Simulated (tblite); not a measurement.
# AgPIF3 (SMILES F[P](F)(F)->[Ag][I]): a chain of runs

We compute the energy (GFN1-xTB), then the energy, then a single-point energy of AgPIF3. The setting varied is the starting guess. Input form: a Python script.

The results are computed with tblite 0.8.0.

6 further runs of the same task are left out: 6 set aside as unsound or not needed.

## Step 1: The structure to begin with

AgPIF3 has 6 atoms, charge 0, and is taken as a singlet. As SMILES, `F[P](F)(F)->[Ag][I]`. Geometry: a GFN2-xTB relaxation, a rough one for these elements and not checked as a minimum.

Bond lengths: Ag1–P2 2.469 Å, P2–F3 1.580 Å, P2–F4 1.579 Å, P2–F5 1.579 Å, Ag1–I6 2.572 Å. Angles: Ag1–P2–F3 119.7°, Ag1–P2–F4 121.4°, Ag1–P2–F5 122.3°, F3–P2–F4 95.6°, F3–P2–F5 95.6°, F4–P2–F5 95.7°, P2–Ag1–I6 179.3°.

## Step 2: A single-point energy at GFN1-xTB (run 1)

Input file molecule.xyz:

```xyz
6

Ag     0.004360     0.014470    -1.625930
P      0.001950     0.017290     0.843120
F      0.236220    -1.333820     1.628070
F     -1.274800     0.453460     1.664300
F      1.030710     0.866780     1.687760
I      0.001560    -0.018180    -4.197320
```

Input file job.py:

```python
# GFN1-xTB single point
import json
import numpy as np
from tblite.interface import Calculator
from tblite.interface import symbols_to_numbers

symbols = list(map(str, np.loadtxt("molecule.xyz", skiprows=2, usecols=0, dtype=str, ndmin=1)))
numbers = np.array(symbols_to_numbers(symbols))
positions = np.loadtxt("molecule.xyz", skiprows=2, usecols=(1, 2, 3), ndmin=2) / 0.529177210903

calc = Calculator("GFN1-xTB", numbers, positions, charge=0, uhf=0)
calc.set("guess", 0)  # sad
res = calc.singlepoint()

print(f"Total energy: {res.get('energy'):.8f} Eh")
eps = np.atleast_2d(res.get("orbital-energies")) * 27.211386
occ = np.atleast_2d(res.get("orbital-occupations"))
filled = occ.sum(axis=0) if eps.shape[0] == 1 else occ[0]
homo = np.nonzero(filled > 0.5)[0].max()
print(f"HOMO {eps[0, homo]:.4f} eV")
if homo + 1 < eps.shape[1]:
    print(f"LUMO {eps[0, homo + 1]:.4f} eV, gap {eps[0, homo + 1] - eps[0, homo]:.4f} eV")
mu = res.get("dipole") * 2.541746
print(f"Dipole moment: {np.linalg.norm(mu):.4f} D, components " + " ".join(f"{c:.4f}" for c in mu))
q = res.get("charges")
print("Charges:", " ".join(f"{s}{i + 1}={c:+.4f}" for i, (s, c) in enumerate(zip(symbols, q))))
out = {k: np.asarray(res.get(k)).tolist() for k in ("energy", "gradient", "charges", "dipole", "orbital-energies", "orbital-occupations")}
out.update(symbols=symbols, positions=(positions * 0.529177210903).tolist())
json.dump(out, open("results.json", "w"))
```

Started as:

```console
python job.py
```

What it wrote:

```text
------------------------------------------------------------
  cycle        total energy    energy error   density error
------------------------------------------------------------
      1     -25.45787066576  -2.5491862E+01   7.6052709E-01
      2     -21.65410836261   3.8037623E+00   1.2555058E+00
      3     -25.43026005979  -3.7761517E+00   4.6963657E-01
      4     -25.89874901849  -4.6848896E-01   2.4455653E-01
      5     -25.85388813030   4.4860888E-02   2.1618128E-01
      6     -25.96868011216  -1.1479198E-01   1.3649908E-01
      7     -26.01763940483  -4.8959293E-02   5.5862492E-02
      8     -26.02609483571  -8.4554309E-03   3.3830738E-02
      9     -26.01763138094   8.4634548E-03   5.7556092E-02
     10     -26.02909430713  -1.1462926E-02   1.0779814E-02
     11     -26.02911701267  -2.2705539E-05   9.4300291E-03
     12     -26.02926471528  -1.4770261E-04   1.9111754E-03
     13     -26.02927276480  -8.0495239E-06   1.2921040E-03
     14     -26.02927934400  -6.5791966E-06   1.9487528E-04
     15     -26.02927939867  -5.4668412E-08   4.2964973E-05
     16     -26.02927940433  -5.6601053E-09   2.3609775E-05
     17     -26.02927940559  -1.2664252E-09   2.6270161E-06
------------------------------------------------------------

 total:                                   0.004 sec
Total energy: -26.02927941 Eh
HOMO -10.6827 eV
LUMO -7.6805 eV, gap 3.0022 eV
Dipole moment: 1.9231 D, components 0.0162 0.1103 1.9199
Charges: Ag1=+0.1615 P2=+0.4160 F3=-0.1444 F4=-0.1436 F5=-0.1432 I6=-0.1462
```

Run time: 0.08 s. Hardware: 1 thread of AMD EPYC 9R45 (Zen 5), shared host.

## Step 3: A single-point energy at GFN1-xTB (run 2)

Input file start.xyz:

```xyz
6

Ag     0.004360     0.014470    -1.625930
P      0.001950     0.017290     0.843120
F      0.236220    -1.333820     1.628070
F     -1.274800     0.453460     1.664300
F      1.030710     0.866780     1.687760
I      0.001560    -0.018180    -4.197320
```

Input file script.py:

```python
"""GFN1-xTB single point"""
import json
import numpy as np
from tblite.interface import Calculator
from tblite.interface import symbols_to_numbers

symbols = list(map(str, np.loadtxt("start.xyz", skiprows=2, usecols=0, dtype=str, ndmin=1)))
numbers = np.array(symbols_to_numbers(symbols))
positions = np.loadtxt("start.xyz", skiprows=2, usecols=(1, 2, 3), ndmin=2) / 0.529177210903

tb = Calculator("GFN1-xTB", numbers, positions, charge=0, uhf=0)
tb.set("guess", 1)  # eeq
sp = tb.singlepoint()

print(f"Energy: {sp.get('energy') * 627.5095:.8f} kcal/mol")
eps = np.atleast_2d(sp.get("orbital-energies")) * 27.211386
occ = np.atleast_2d(sp.get("orbital-occupations"))
filled = occ.sum(axis=0) if eps.shape[0] == 1 else occ[0]
homo = np.nonzero(filled > 0.5)[0].max()
print(f"HOMO {eps[0, homo]:.4f} eV")
if homo + 1 < eps.shape[1]:
    print(f"LUMO {eps[0, homo + 1]:.4f} eV, gap {eps[0, homo + 1] - eps[0, homo]:.4f} eV")
mu = sp.get("dipole") * 2.541746
print(f"|mu|: {np.linalg.norm(mu):.4f} D, components " + " ".join(f"{c:.4f}" for c in mu))
q = sp.get("charges")
print("Charges:", " ".join(f"{s}{i + 1}={c:+.4f}" for i, (s, c) in enumerate(zip(symbols, q))))
out = {k: np.asarray(sp.get(k)).tolist() for k in ("energy", "gradient", "charges", "dipole", "orbital-energies", "orbital-occupations")}
out.update(symbols=symbols, positions=(positions * 0.529177210903).tolist())
json.dump(out, open("results.json", "w"))
```

Started as:

```console
python script.py
```

What it wrote:

```text
------------------------------------------------------------
  cycle        total energy    energy error   density error
------------------------------------------------------------
      1     -25.98762719867  -2.6021619E+01   6.1840003E-01
      2     -26.00180755361  -1.4180355E-02   4.0521636E-01
      3     -24.68064382210   1.3211637E+00   6.3089926E-01
      4     -25.91918206646  -1.2385382E+00   1.4555295E-01
      5     -26.00937849836  -9.0196432E-02   9.3162706E-02
      6     -26.01625343926  -6.8749409E-03   6.6966941E-02
      7     -26.02288040804  -6.6269688E-03   4.6667729E-02
      8     -26.02465101762  -1.7706096E-03   3.9173222E-02
      9     -26.02923713315  -4.5861155E-03   3.6474249E-03
     10     -26.02927214397  -3.5010817E-05   1.6089079E-03
     11     -26.02927622994  -4.0859714E-06   9.5145677E-04
     12     -26.02927916580  -2.9358553E-06   2.8189114E-04
     13     -26.02927939888  -2.3308033E-07   4.6835916E-05
     14     -26.02927940505  -6.1781549E-09   1.5412359E-05
------------------------------------------------------------

 total:                                   0.004 sec
Energy: -16333.62010483 kcal/mol
HOMO -10.6827 eV
LUMO -7.6805 eV, gap 3.0021 eV
|mu|: 1.9227 D, components 0.0162 0.1103 1.9195
Charges: Ag1=+0.1615 P2=+0.4160 F3=-0.1444 F4=-0.1436 F5=-0.1432 I6=-0.1462
```

Run time: 0.08 s. Hardware: 1 thread of AMD EPYC 9R45 (Zen 5), shared host.

## Step 4: A single-point energy at GFN1-xTB (run 3)

Input file input.xyz:

```xyz
6
Ag(PF3)I
Ag     0.004360     0.014470    -1.625930
P      0.001950     0.017290     0.843120
F      0.236220    -1.333820     1.628070
F     -1.274800     0.453460     1.664300
F      1.030710     0.866780     1.687760
I      0.001560    -0.018180    -4.197320
```

Input file calc.py:

```python
"""GFN1-xTB single point"""
import json
import numpy as np
from tblite.interface import Calculator
from tblite.interface import symbols_to_numbers

symbols = list(map(str, np.loadtxt("input.xyz", skiprows=2, usecols=0, dtype=str, ndmin=1)))
numbers = np.array(symbols_to_numbers(symbols))
positions = np.loadtxt("input.xyz", skiprows=2, usecols=(1, 2, 3), ndmin=2) / 0.52917721

calculator = Calculator("GFN1-xTB", numbers, positions, charge=0, uhf=0)
calculator.set("guess", 2)  # eeqbc
sp = calculator.singlepoint()

print(f"Total energy: {sp.get('energy') * 627.5095:.8f} kcal/mol")
eps = np.atleast_2d(sp.get("orbital-energies")) * 27.211386
occ = np.atleast_2d(sp.get("orbital-occupations"))
filled = occ.sum(axis=0) if eps.shape[0] == 1 else occ[0]
homo = np.nonzero(filled > 0.5)[0].max()
print("  MO   occupation   energy/eV")
for i in range(max(0, homo - 4), min(eps.shape[1], homo + 5)):
    print(f"{i + 1:4d} {filled[i]:10.4f} {eps[0, i]:12.4f}")
mu = sp.get("dipole") * 2.541746
print(f"Dipole moment: {np.linalg.norm(mu):.4f} D, components " + " ".join(f"{c:.4f}" for c in mu))
q = sp.get("charges")
print("Charges:", " ".join(f"{s}{i + 1}={c:+.4f}" for i, (s, c) in enumerate(zip(symbols, q))))
out = {k: np.asarray(sp.get(k)).tolist() for k in ("energy", "gradient", "charges", "dipole", "orbital-energies", "orbital-occupations")}
out.update(symbols=symbols, positions=(positions * 0.529177210903).tolist())
json.dump(out, open("results.json", "w"))
```

Started as:

```console
python calc.py
```

What it wrote:

```text
------------------------------------------------------------
  cycle        total energy    energy error   density error
------------------------------------------------------------
      1     -25.45282704751  -2.5486819E+01   6.2168248E-01
      2     -24.58133923969   8.7148781E-01   5.9604533E-01
      3     -26.02256003704  -1.4412208E+00   2.9145975E-01
      4     -25.99022676386   3.2333273E-02   7.7593088E-02
      5     -26.02304499442  -3.2818231E-02   4.0120544E-02
      6     -26.02817345850  -5.1284641E-03   1.8252213E-02
      7     -26.02923764425  -1.0641858E-03   3.6699472E-03
      8     -26.02924720026  -9.5560119E-06   3.0870168E-03
      9     -26.02927920108  -3.2000822E-05   2.2632206E-04
     10     -26.02927937444  -1.7335370E-07   9.0028239E-05
     11     -26.02927940555  -3.1116262E-08   5.2121171E-06
------------------------------------------------------------

 total:                                   0.003 sec
Total energy: -16333.62010514 kcal/mol
  MO   occupation   energy/eV
  18     2.0000     -12.4221
  19     2.0000     -12.4221
  20     2.0000     -10.8925
  21     2.0000     -10.6830
  22     2.0000     -10.6828
  23     0.0000      -7.6805
  24     0.0000      -7.6713
  25     0.0000      -5.7280
  26     0.0000      -4.2087
Dipole moment: 1.9233 D, components 0.0162 0.1103 1.9200
Charges: Ag1=+0.1615 P2=+0.4160 F3=-0.1444 F4=-0.1436 F5=-0.1432 I6=-0.1462
```

Run time: 0.08 s. Hardware: 1 thread of AMD EPYC 9R45 (Zen 5), shared host.

## Step 5: Outcome

```
                                 quantity         value
            run 1, GFN1-xTB: total energy  -26.02928 Eh
           run 1, GFN1-xTB: dipole moment        1.92 D
             run 1, GFN1-xTB: HOMO energy     -10.68 eV
             run 1, GFN1-xTB: LUMO energy      -7.68 eV
           run 1, GFN1-xTB: HOMO–LUMO gap       3.00 eV
run 1, GFN1-xTB: largest force on an atom    0.708 eV/Å
```

In words: The largest force (run 1, GFN1-xTB) is 0.71 eV/Å: the shape isn't a stationary point for this species at this level. The largest force (run 3, GFN1-xTB) is 0.71 eV/Å: the shape isn't a stationary point for this species at this level. The largest force (run 2, GFN1-xTB) is 0.71 eV/Å: the shape isn't a stationary point for this species at this level. Mulliken charges (run 3, GFN1-xTB) run from -0.15 on I6 to +0.42 on P2.
